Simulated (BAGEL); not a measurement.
# Be2H4 ((HBe-mu-H)2), step by step

Aim: an optimisation with harmonic vibrations (RI-MP2/def2-SV(P)), then the excited states (CIS/def2-SV(P)) of Be2H4 ((HBe-mu-H)2). 

Program for the calculation: BAGEL 1.2.2.

5 further runs of the same task are left out: 1 that didn't finish, 4 set aside as unsound or not needed.

### Step 1. The structure to begin with

Be2H4: 6 atoms, total charge 0, spin state singlet. All atoms were displaced at random from a relaxed shape. The run starts from this shape.

Bond lengths: Be1–H2 1.269 Å, Be1–H3 1.479 Å, H3–Be4 1.452 Å, Be4–H5 1.377 Å, Be1–H6 1.511 Å, Be4–H6 1.442 Å. Angles: Be1–H3–Be4 89.0°, Be1–H6–Be4 88.1°, H2–Be1–H3 145.6°, H2–Be1–H6 124.9°, H3–Be1–H6 89.4°, H3–Be4–H5 127.4°, H3–Be4–H6 93.3°, H5–Be4–H6 137.8°.

### Step 2. An optimisation with harmonic vibrations at RI-MP2/def2-SV(P) (density fitting with svp-jkfit, cc-pvtz-ri for correlation) (run 1)

input.json reads:

```json
{ "bagel" : [

{
  "title" : "molecule",
  "basis" : "def2-sv_p_.json",
  "df_basis" : "svp-jkfit",
  "angstrom" : true,
  "geometry" : [
    { "atom" : "Be", "xyz" : [   -0.531671,    0.934870,    0.151677 ] },
    { "atom" : "H", "xyz" : [   -0.946204,    2.132573,    0.206788 ] },
    { "atom" : "H", "xyz" : [   -0.921609,   -0.491781,    0.148026 ] },
    { "atom" : "Be", "xyz" : [    0.455040,   -0.841200,   -0.155560 ] },
    { "atom" : "H", "xyz" : [    1.015238,   -2.098640,   -0.169430 ] },
    { "atom" : "H", "xyz" : [    0.904341,    0.527323,   -0.085065 ] }
  ]
},
{
  "title" : "optimize",
  "internal" : false,
  "maxiter" : 40,
  "method" : [
    { "title" : "mp2", "frozen" : false, "aux_basis" : "cc-pvtz-ri" }
  ]
},
{
  "title" : "hessian",
  "method" : [
    { "title" : "mp2", "frozen" : false, "aux_basis" : "cc-pvtz-ri" }
  ]
}

]}
```

The basis set def2-SV(P) is read from a file made from the Basis Set Exchange's data (not shown).

Launch:

```console
$ BAGEL_NUM_THREADS=1 BAGEL input.json > input.out
```

Output:

```text
* using 1 threads per process

  ===============================================================
  ===============================================================

  *** Geometry ***

  { "atom" : "Be", "xyz" : [     -1.004713,      1.766648,      0.286628 ] },
  { "atom" : "H", "xyz" : [     -1.788066,      4.029979,      0.390773 ] },
  { "atom" : "H", "xyz" : [     -1.741589,     -0.929331,      0.279729 ] },
  { "atom" : "Be", "xyz" : [      0.859901,     -1.589638,     -0.293966 ] },
  { "atom" : "H", "xyz" : [      1.918522,     -3.965855,     -0.320176 ] },
  { "atom" : "H", "xyz" : [      1.708957,      0.996496,     -0.160750 ] },

  Number of auxiliary basis functions:      174

  Since a DF basis is specified, we compute 2- and 3-index integrals:
    o Being stored without compression. Storage requirement is 0.001 GB

  Number of basis functions:       26
  Number of electrons      :       12

    * METHOD: MOLECULE                             0.02

    * Use approximate Hessian for optimization

  *** RHF ***

  === Nuclear Repulsion ===
    15.5328246993

      * DIIS with orbital gradients will be used.

[... 6 lines left out ...]
    * SCF iteration converged.
[... 1 line left out ...]
    * Permanent dipole moment:
[... 12 lines left out ...]
      MP2 correlation energy:   -0.0622587629
[... 1 line left out ...]
    * Permanent dipole moment: MP2 unrelaxed
[... 11 lines left out ...]
    * Permanent dipole moment: MP2 relaxed
[... 29 lines left out ...]
  === Convergence status ===
[... 1 line left out ...]
                         Maximum     Tolerance   Converged?
[... 50 lines left out ...]
  ++ Mass Weighted Hessian ++
[... 24 lines left out ...]
  ++ Symmetrized Mass Weighted Hessian ++
[... 24 lines left out ...]
 Mass Weighted Hessian Eigenvalues
[... 2 lines left out ...]
  ++ Mass Weighted Hessian Eigenvectors ++
[... 24 lines left out ...]
                                    0                   1                   2                   3                   4                   5
      Freq (cm-1)               -5.88                0.00                0.00                0.00                0.00               35.90

 IR Int. (km/mol)                0.00                0.00                0.00                0.00                0.00                0.04
[... 19 lines of this table left out ...]
               17             0.11976            -0.08116            -0.19584             0.01992             0.03089             0.42011

                                    6                   7                   8                   9                  10                  11
      Freq (cm-1)              322.53              428.59              478.32              554.32              694.66              951.75

 IR Int. (km/mol)              206.77                0.00                0.00              151.11                0.00              328.54
[... 19 lines of this table left out ...]
               17            -0.15822            -0.00363             0.00007            -0.10584            -0.04737             0.37953

                                   12                  13                  14                  15                  16                  17
      Freq (cm-1)             1435.40             1500.68             1505.23             1712.19             2104.34             2128.41

 IR Int. (km/mol)                5.86              782.02              339.70                0.03              431.99                0.01
[... 19 lines of this table left out ...]
               17             0.08921            -0.03044            -0.51291            -0.54687             0.00647            -0.03730

    * METHOD: HESSIAN                              8.70

  ===============================================================
```

It took 13 s on 1 thread of Intel Xeon Platinum 8488C (Sapphire Rapids), shared host; peak memory 0.14 GiB.

### Step 3. The excited states at CIS/def2-SV(P) (density fitting with svp-jkfit) (run 2)

calc.json reads:

```json
{ "bagel": [

{
  "title": "molecule",
  "basis": "def2-sv_p_.json",
  "df_basis": "svp-jkfit",
  "angstrom": true,
  "geometry": [
    { "atom": "Be", "xyz": [      -0.528891,       0.929980,       0.150890 ] },
    { "atom": "H", "xyz": [      -1.185680,       2.097701,       0.335307 ] },
    { "atom": "H", "xyz": [      -0.553256,      -0.401062,       0.853722 ] },
    { "atom": "Be", "xyz": [       0.485307,      -0.856779,      -0.135177 ] },
    { "atom": "H", "xyz": [       1.149198,      -2.018282,      -0.332627 ] },
    { "atom": "H", "xyz": [       0.509316,       0.472997,      -0.834464 ] }
  ]
},

{
  "title": "hf"
},

{
  "title": "cis",
  "nstate": 4
}

]}
```

The basis set def2-SV(P) is read from a file made from the Basis Set Exchange's data (not shown).

Launch:

```console
$ BAGEL_NUM_THREADS=1 BAGEL calc.json > calc.out
```

Output:

```text
* using 1 threads per process

  ===============================================================
  ===============================================================

  *** Geometry ***

  { "atom" : "Be", "xyz" : [     -0.999459,      1.757408,      0.285141 ] },
  { "atom" : "H", "xyz" : [     -2.240610,      3.964080,      0.633638 ] },
  { "atom" : "H", "xyz" : [     -1.045502,     -0.757897,      1.613301 ] },
  { "atom" : "Be", "xyz" : [      0.917097,     -1.619078,     -0.255448 ] },
  { "atom" : "H", "xyz" : [      2.171669,     -3.814000,     -0.628574 ] },
  { "atom" : "H", "xyz" : [      0.962468,      0.893835,     -1.576908 ] },

  Number of auxiliary basis functions:      174

  Since a DF basis is specified, we compute 2- and 3-index integrals:
    o Being stored without compression. Storage requirement is 0.001 GB

  Number of basis functions:       26
  Number of electrons      :       12

    * METHOD: MOLECULE                             0.02

  *** RHF ***

  === Nuclear Repulsion ===
    15.2374699540

      * DIIS with orbital gradients will be used.

  === RHF iteration (def2-sv_p_.json) ===
      0        -31.47990706          0.01907589           0.00
      1        -31.52113475          0.00454345           0.00
      2        -31.52437125          0.00028634           0.00
      3        -31.52440366          0.00002627           0.00
      4        -31.52440387          0.00000219           0.00
      5        -31.52440387          0.00000035           0.00
      6        -31.52440387          0.00000006           0.00
      7        -31.52440387          0.00000001           0.00
      8        -31.52440387          0.00000000           0.00
    * SCF iteration converged.

    * Permanent dipole moment:
           (    0.003993,     0.002639,    -0.006009) a.u.

    * METHOD: HF                                   0.03

  === CIS iteration ===

        0     0     0.24620852     0.00469875      0.00
        0     1     0.26022890     0.00614227      0.00
        0     2     0.28006432     0.00564338      0.00
        0     3     0.35841093     0.00627684      0.00

        1     0     0.23534415     0.00095694      0.00
        1     1     0.23735980     0.00014780      0.00
        1     2     0.25421146     0.00151894      0.00
        1     3     0.33320738     0.00142246      0.00

        2     0     0.23510828     0.00015001      0.00
        2     1     0.23735476     0.00001971      0.00
        2     2     0.25351831     0.00034432      0.00
        2     3     0.33188815     0.00090851      0.00

        3     0     0.23510332     0.00005387      0.00
        3     1     0.23735468     0.00000735      0.00
        3     2     0.25349466     0.00007833      0.00
        3     3     0.33174272     0.00021944      0.00

        4     0     0.23510319     0.00000537      0.00
        4     1     0.23735468     0.00000075      0.00
        4     2     0.25349444     0.00000540      0.00
        4     3     0.33173004     0.00009159      0.00

        5     0     0.23510319     0.00000151      0.00
        5 *   1     0.23735468     0.00000020      0.00
        5     2     0.25349444     0.00000238      0.00
        5     3     0.33172933     0.00003045      0.00

        6     0     0.23510319     0.00000012      0.00
        6 *   1     0.23735468     0.00000006      0.00
        6     2     0.25349444     0.00000035      0.00
        6     3     0.33172909     0.00002014      0.00

        7 *   0     0.23510319     0.00000012      0.00
        7 *   1     0.23735468     0.00000006      0.00
        7 *   2     0.25349444     0.00000035      0.00
        7     3     0.33172902     0.00000769      0.00

        8 *   0     0.23510319     0.00000011      0.00
        8 *   1     0.23735468     0.00000006      0.00
        8 *   2     0.25349444     0.00000036      0.00
        8     3     0.33172901     0.00000465      0.00

        9 *   0     0.23510319     0.00000012      0.00
        9 *   1     0.23735468     0.00000006      0.00
        9 *   2     0.25349444     0.00000035      0.00
        9     3     0.33172901     0.00000084      0.00

    * CIS converged

    * Permanent dipole moment: Transition 0 -> 0
           (   -0.463245,    -0.198756,    -0.394543) a.u.

    * Permanent dipole moment: Transition 0 -> 1
           (    0.063332,     0.027258,     0.053493) a.u.

    * Permanent dipole moment: Transition 0 -> 2
           (   -0.000121,    -0.000520,    -0.000345) a.u.

    * Permanent dipole moment: Transition 0 -> 3
           (   -0.000274,     0.000426,     0.000111) a.u.

    * METHOD: CIS                                  0.01

  ===============================================================
```

It took 0.52 s on 1 thread of Intel Xeon Platinum 8488C (Sapphire Rapids), shared host; peak memory 0.14 GiB.

The roots found:

```tsv
excited state	energy (eV)	strength
1	6.397	0.1285
2	6.459	0.0024
3	6.898	0.0000
4	9.027	0.0000
```

### Step 4. Summary of results

```
                                                quantity         value
       run 1, RI-MP2/def2-SV(P): total energy at the end  -31.58699 Eh
    run 1, RI-MP2/def2-SV(P): lowest harmonic wavenumber      323 cm⁻¹
   run 1, RI-MP2/def2-SV(P): highest harmonic wavenumber     2128 cm⁻¹
             run 1, RI-MP2/def2-SV(P): zero-point energy   82.6 kJ/mol
run 2, CIS/def2-SV(P): ground-state or mean-field energy  -31.52440 Eh
         run 2, CIS/def2-SV(P): lowest excitation energy       6.40 eV
```

What this shows: All 12 modes (run 1, RI-MP2/def2-SV(P)) are real, so the shape is a minimum at this level. The brightest of the 4 transitions from the ground state lies at 6.40 eV (194 nm, f = 0.128). The basis has no diffuse functions, so Rydberg states are missing or pushed up, and the true lowest state may lie lower.
